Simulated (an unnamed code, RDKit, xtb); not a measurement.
# C5H6ClFO: which of the isomers drawn lies lowest?, part 2 of 2

Which of a sample of isomers of C5H6ClFO is the most stable in the gas at 298.15 K, and what are its properties? The sample is small against all isomers, and the most stable one of this formula need not be in it.

xtb, the unnamed code and PySCF; isolated molecules. Earlier steps stand in the parts before.

### 9 Energies at the top level

Each finalist gets a single point at CCSD(T)/def2-SVP + MP2/def2-TZVPP - MP2/def2-SVP.

c701a, CCSD(T)/def2-SVP:

Contents of input.yaml:

```yaml
crystal:
  periodic: [false, false, false]
  atoms:
    - symbol: C
      position_ang: [-0.035194, 0.614603, 1.374978]
    - symbol: C
      position_ang: [0.637492, -0.566889, 0.723648]
    - symbol: C
      position_ang: [2.030795, -0.331805, 0.225260]
    - symbol: C
      position_ang: [0.016032, -1.782432, 0.593970]
    - symbol: C
      position_ang: [-1.359255, -2.029373, 1.081791]
    - symbol: Cl
      position_ang: [0.812695, -3.146055, -0.166279]
    - symbol: F
      position_ang: [-1.780653, -3.297440, 0.850914]
    - symbol: O
      position_ang: [-2.083529, -1.239622, 1.632112]
    - symbol: H
      position_ang: [-0.331991, 0.388803, 2.418730]
    - symbol: H
      position_ang: [0.638314, 1.492368, 1.371777]
    - symbol: H
      position_ang: [-0.980110, 0.879779, 0.860105]
    - symbol: H
      position_ang: [2.029323, 0.501788, -0.509962]
    - symbol: H
      position_ang: [2.480104, -1.224931, -0.241343]
    - symbol: H
      position_ang: [2.676570, 0.004583, 1.065041]
basis:
  gaussian: {orbitals: def2-SVP}
correlation: {method: ccsd_t, frozen_orbitals: {H: 0, O: 1, F: 1, C: 1, Cl: 5}}
```

Command:

```sh
dft run input.yaml --threads 4 --pin off --max-ram 7830MiB --events-out events.jsonl --progress --plain --runs-dir runs
```

The program printed (excerpt; [...] marks lines left out):

```text
Warning: RAYON_NUM_THREADS=4 ignored (pool sized by the plan → 4); use --threads N
Functional definition: HF
  name "HF"
[...]
1466 factors; integrals over basis functions are off by at most 1.3e-3 eV
[...]
mean field -22481.83525436 eV, -826.1922068623 hartree, gradient 2.1e-6 eV, S^2 0.000000; 0 other end points of the search recorded, 0 dependent functions left out; unrestricted orbitals would lower it
12 core orbitals not correlated: weight in the atoms' cores, before any rotation towards them, 1.000 or more for the frozen orbitals, at most 0.000 for the correlated occupied ones
reference -22481.83525436 eV, -826.1922068623 hartree; 23, 23 occupied and 111, 111 virtual orbitals, 1466 factors
second order -32.00783114 eV of doubles, -0.00000000 eV of singles
cycle   1  -32.39379761 eV  change   -3.9e-1 eV  update   1.5e-1
[...]
cycle  10  -33.48160551 eV  change   -3.2e-5 eV  update   2.7e-5
perturbative correction -1.13340231 eV, -0.0416517667 hartree
Total energy: -22516.45026218 eV, -827.4642849369 hartree
```

It took 37 s on 4 threads of Arm Neoverse V2, shared host; peak memory 1.3 GiB.

### 10 c701a at MP2/def2-TZVPP

Contents of input.yaml:

```yaml
crystal:
  periodic: [false, false, false]
  atoms:
    - {symbol: C, position_ang: [-0.035194, 0.614603, 1.374978]}
    - {symbol: C, position_ang: [0.637492, -0.566889, 0.723648]}
    - {symbol: C, position_ang: [2.030795, -0.331805, 0.225260]}
    - {symbol: C, position_ang: [0.016032, -1.782432, 0.593970]}
    - {symbol: C, position_ang: [-1.359255, -2.029373, 1.081791]}
    - {symbol: Cl, position_ang: [0.812695, -3.146055, -0.166279]}
    - {symbol: F, position_ang: [-1.780653, -3.297440, 0.850914]}
    - {symbol: O, position_ang: [-2.083529, -1.239622, 1.632112]}
    - {symbol: H, position_ang: [-0.331991, 0.388803, 2.418730]}
    - {symbol: H, position_ang: [0.638314, 1.492368, 1.371777]}
    - {symbol: H, position_ang: [-0.980110, 0.879779, 0.860105]}
    - {symbol: H, position_ang: [2.029323, 0.501788, -0.509962]}
    - {symbol: H, position_ang: [2.480104, -1.224931, -0.241343]}
    - {symbol: H, position_ang: [2.676570, 0.004583, 1.065041]}
basis:
  gaussian: {orbitals: def2-TZVPP}
correlation: {method: mp2, frozen_orbitals: {H: 0, O: 1, F: 1, C: 1, Cl: 5}}
```

Command:

```sh
dft run input.yaml --threads 4 --pin off --max-ram 7830MiB --events-out events.jsonl --progress --plain --runs-dir runs
```

The program printed:

```text
Warning: RAYON_NUM_THREADS=4 ignored (pool sized by the plan → 4); use --threads N
[... 2 set-up lines as earlier in the session ...]
  exchange = exact_x
  correlation = 0
2097 factors; integrals over basis functions are off by at most 9.5e-4 eV
mean field evaluation 1: about -22491.4838 eV, gradient 5.1e1 eV
mean field evaluation 2: about -22491.9010 eV, gradient 5.1e1 eV
mean field evaluation 4: about -22497.6123 eV, gradient 6.7e0 eV
mean field evaluation 8: about -22497.7724 eV, gradient 6.5e-1 eV
mean field evaluation 16: about -22497.7751 eV, gradient 4.2e-6 eV
mean field -22497.77507912 eV, -826.7779846180 hartree, gradient 4.2e-6 eV, S^2 0.000000; 0 other end points of the search recorded, 0 dependent functions left out; unrestricted orbitals would lower it
12 core orbitals not correlated: weight in the atoms' cores, before any rotation towards them, 1.000 or more for the frozen orbitals, at most 0.000 for the correlated occupied ones
reference -22497.77507912 eV, -826.7779846180 hartree; 23, 23 occupied and 308, 308 virtual orbitals, 2097 factors
second order -40.46181064 eV of doubles, -0.00000000 eV of singles
Total energy: -22538.23688976 eV, -828.2649287330 hartree
```

Wall time 9.9 s (4 threads of Arm Neoverse V2, shared host); peak memory 1.2 GiB.

### 11 c340b at CCSD(T)/def2-SVP

Contents of input.yaml:

```yaml
basis:
  gaussian: {orbitals: def2-SVP}
crystal:
  periodic: [false, false, false]
  atoms:
    - symbol: C
      position_ang: [1.048038, 1.687326, 1.025456]
    - symbol: C
      position_ang: [0.945529, 0.565113, 0.025450]
    - symbol: C
      position_ang: [0.383701, -0.752533, 0.619709]
    - symbol: C
      position_ang: [-0.999958, -0.353112, 0.068983]
    - symbol: C
      position_ang: [-0.330926, 0.665678, -0.875175]
    - symbol: Cl
      position_ang: [1.536730, 3.240592, 0.208079]
    - symbol: F
      position_ang: [-1.736741, -1.349793, -0.533321]
    - symbol: O
      position_ang: [0.835494, 1.652863, 2.201794]
    - symbol: H
      position_ang: [1.904970, 0.517515, -0.526763]
    - symbol: H
      position_ang: [0.492640, -0.905398, 1.709677]
    - symbol: H
      position_ang: [0.770108, -1.630502, 0.067217]
    - symbol: H
      position_ang: [-1.637167, 0.135306, 0.838797]
    - symbol: H
      position_ang: [-0.791845, 1.662571, -1.012325]
    - symbol: H
      position_ang: [-0.143469, 0.203548, -1.863438]
correlation: {method: ccsd_t, frozen_orbitals: {H: 0, O: 1, F: 1, C: 1, Cl: 5}}
```

Command:

```sh
dft run input.yaml --threads 4 --pin off --max-ram 7830MiB --events-out events.jsonl --progress --plain --runs-dir runs
```

The program printed (excerpt; [...] marks lines left out):

```text
Warning: RAYON_NUM_THREADS=4 ignored (pool sized by the plan → 4); use --threads N
[... 2 set-up lines as earlier in the session ...]
[...]
1461 factors; integrals over basis functions are off by at most 1.1e-3 eV
[...]
mean field -22481.40412416 eV, -826.1763631197 hartree, gradient 2.2e-6 eV, S^2 0.000000; 0 other end points of the search recorded, 0 dependent functions left out
12 core orbitals not correlated: weight in the atoms' cores, before any rotation towards them, 1.000 or more for the frozen orbitals, at most 0.000 for the correlated occupied ones
reference -22481.40412416 eV, -826.1763631197 hartree; 23, 23 occupied and 111, 111 virtual orbitals, 1461 factors
second order -32.03080235 eV of doubles, -0.00000000 eV of singles
cycle   1  -32.49049072 eV  change   -4.6e-1 eV  update   1.4e-1
[...]
cycle   9  -33.51658813 eV  change   -1.3e-5 eV  update   5.6e-5
perturbative correction -1.08396966 eV, -0.0398351504 hartree
Total energy: -22516.00468195 eV, -827.4479101656 hartree
```

Run time: 35 s. Hardware: 4 threads of Arm Neoverse V2, shared host; peak memory 1.3 GiB.

For c701a, c139a the log finds that unrestricted Hartree-Fock orbitals lie lower, a sign to watch the closed-shell reference there.

### 12 Free energies and the winner

Energies in kcal/mol from c701a; G adds the thermal terms to the CCSD(T)/def2-SVP + MP2/def2-TZVPP - MP2/def2-SVP energy. The columns left of the relaxed level are at the tight-binding geometries.

| label | SMILES | spin | GFN2-xTB | HF/STO-3G | r2SCAN-D4/def2-SVP | PBE-D3(BJ)/def2-SVP | HF/def2-SVP | MP2/def2-SVP | CCSD(T)/def2-SVP + MP2/def2-TZVPP - MP2/def2-SVP | G | share at equilibrium | T1 |
| --- | --- | --- | --- | --- | --- | --- | --- | --- | --- | --- | --- | --- |
| c701a | CC(C)=C(Cl)C(=O)F | singlet | 0.0 | 0.0 | 0.0 | 0.0 | 0.0 | 0.0 | 0.0 | 0.0 | 100.0 % | 0.015 |
| c340b | O=C(Cl)[C@H]1C[C@H](F)C1 | singlet | -2.1 | -15.4 | 11.9 | 9.9 | 9.9 | 9.4 | 9.2 | 11.7 | < 0.1 % | 0.013 |
| c139a | CC/C=C(/F)C(=O)Cl | singlet | 9.6 | 3.7 | 11.3 | 9.9 | 12.6 | 12.4 | 11.6 | 12.2 | < 0.1 % | 0.015 |

Lowest found: c701a, `CC(C)=C(Cl)C(=O)F`, a singlet. Bond lengths: C1–C2 1.508 Å, C2–C3 1.498 Å, C2–C4 1.371 Å, C4–C5 1.480 Å, C4–Cl6 1.753 Å, C5–F7 1.356 Å, C5–O8 1.205 Å, C1–H9 1.108 Å, C1–H10 1.106 Å, C1–H11 1.108 Å, C3–H12 1.111 Å, C3–H13 1.103 Å, C3–H14 1.111 Å. Some angles: C1–C2–C3 115.8°, C1–C2–C4 122.2°, C3–C2–C4 121.9°, C2–C4–C5 122.5°, C2–C4–Cl6 121.6°, C5–C4–Cl6 115.8°, C4–C5–F7 112.9°, C4–C5–O8 126.9°, F7–C5–O8 120.3°, C2–C1–H9 111.5°.

```xyz
14

C    -0.0352    0.6146    1.3750
C     0.6375   -0.5669    0.7236
C     2.0308   -0.3318    0.2253
C     0.0160   -1.7824    0.5940
C    -1.3593   -2.0294    1.0818
Cl    0.8127   -3.1461   -0.1663
F    -1.7807   -3.2974    0.8509
O    -2.0835   -1.2396    1.6321
H    -0.3320    0.3888    2.4187
H     0.6383    1.4924    1.3718
H    -0.9801    0.8798    0.8601
H     2.0293    0.5018   -0.5100
H     2.4801   -1.2249   -0.2413
H     2.6766    0.0046    1.0650
```

### 13 Results

What follows sums up all 2 parts.

| quantity | value |
| --- | --- |
| lowest structure found | CC(C)=C(Cl)C(=O)F, singlet |
| next finalist | O=C(Cl)[C@H]1C[C@H](F)C1, singlet, 11.7 kcal/mol higher in G |
| share at equilibrium, among the finalists | 100.0 % |
| funnel | 43 starts, 41 minima at GFN2-xTB, 18 screening runs, 4 relaxed, 3 ranked |

**Reading.** The search ends on `CC(C)=C(Cl)C(=O)F`. Among the finalists first place is clear (11.7 kcal/mol); structures outside the list aren't covered. r2SCAN-D4/def2-SVP, PBE-D3(BJ)/def2-SVP, HF/def2-SVP and MP2/def2-SVP already put its bonding pattern lowest among the structures in one piece; GFN2-xTB and HF/STO-3G favour the singlet F[C@@H]1COC=C(Cl)C1 (c996b, not a finalist). 11 minima inside the window were never screened. Lowest found is not proven lowest: the search is finite, and each finalist counts with one conformer. Only 14 drawn patterns were tried, so whole families of isomers are missing, and the result ranks this sample alone. The lowest isomer need not be the one that is made and kept in a bottle, which depends on barriers.
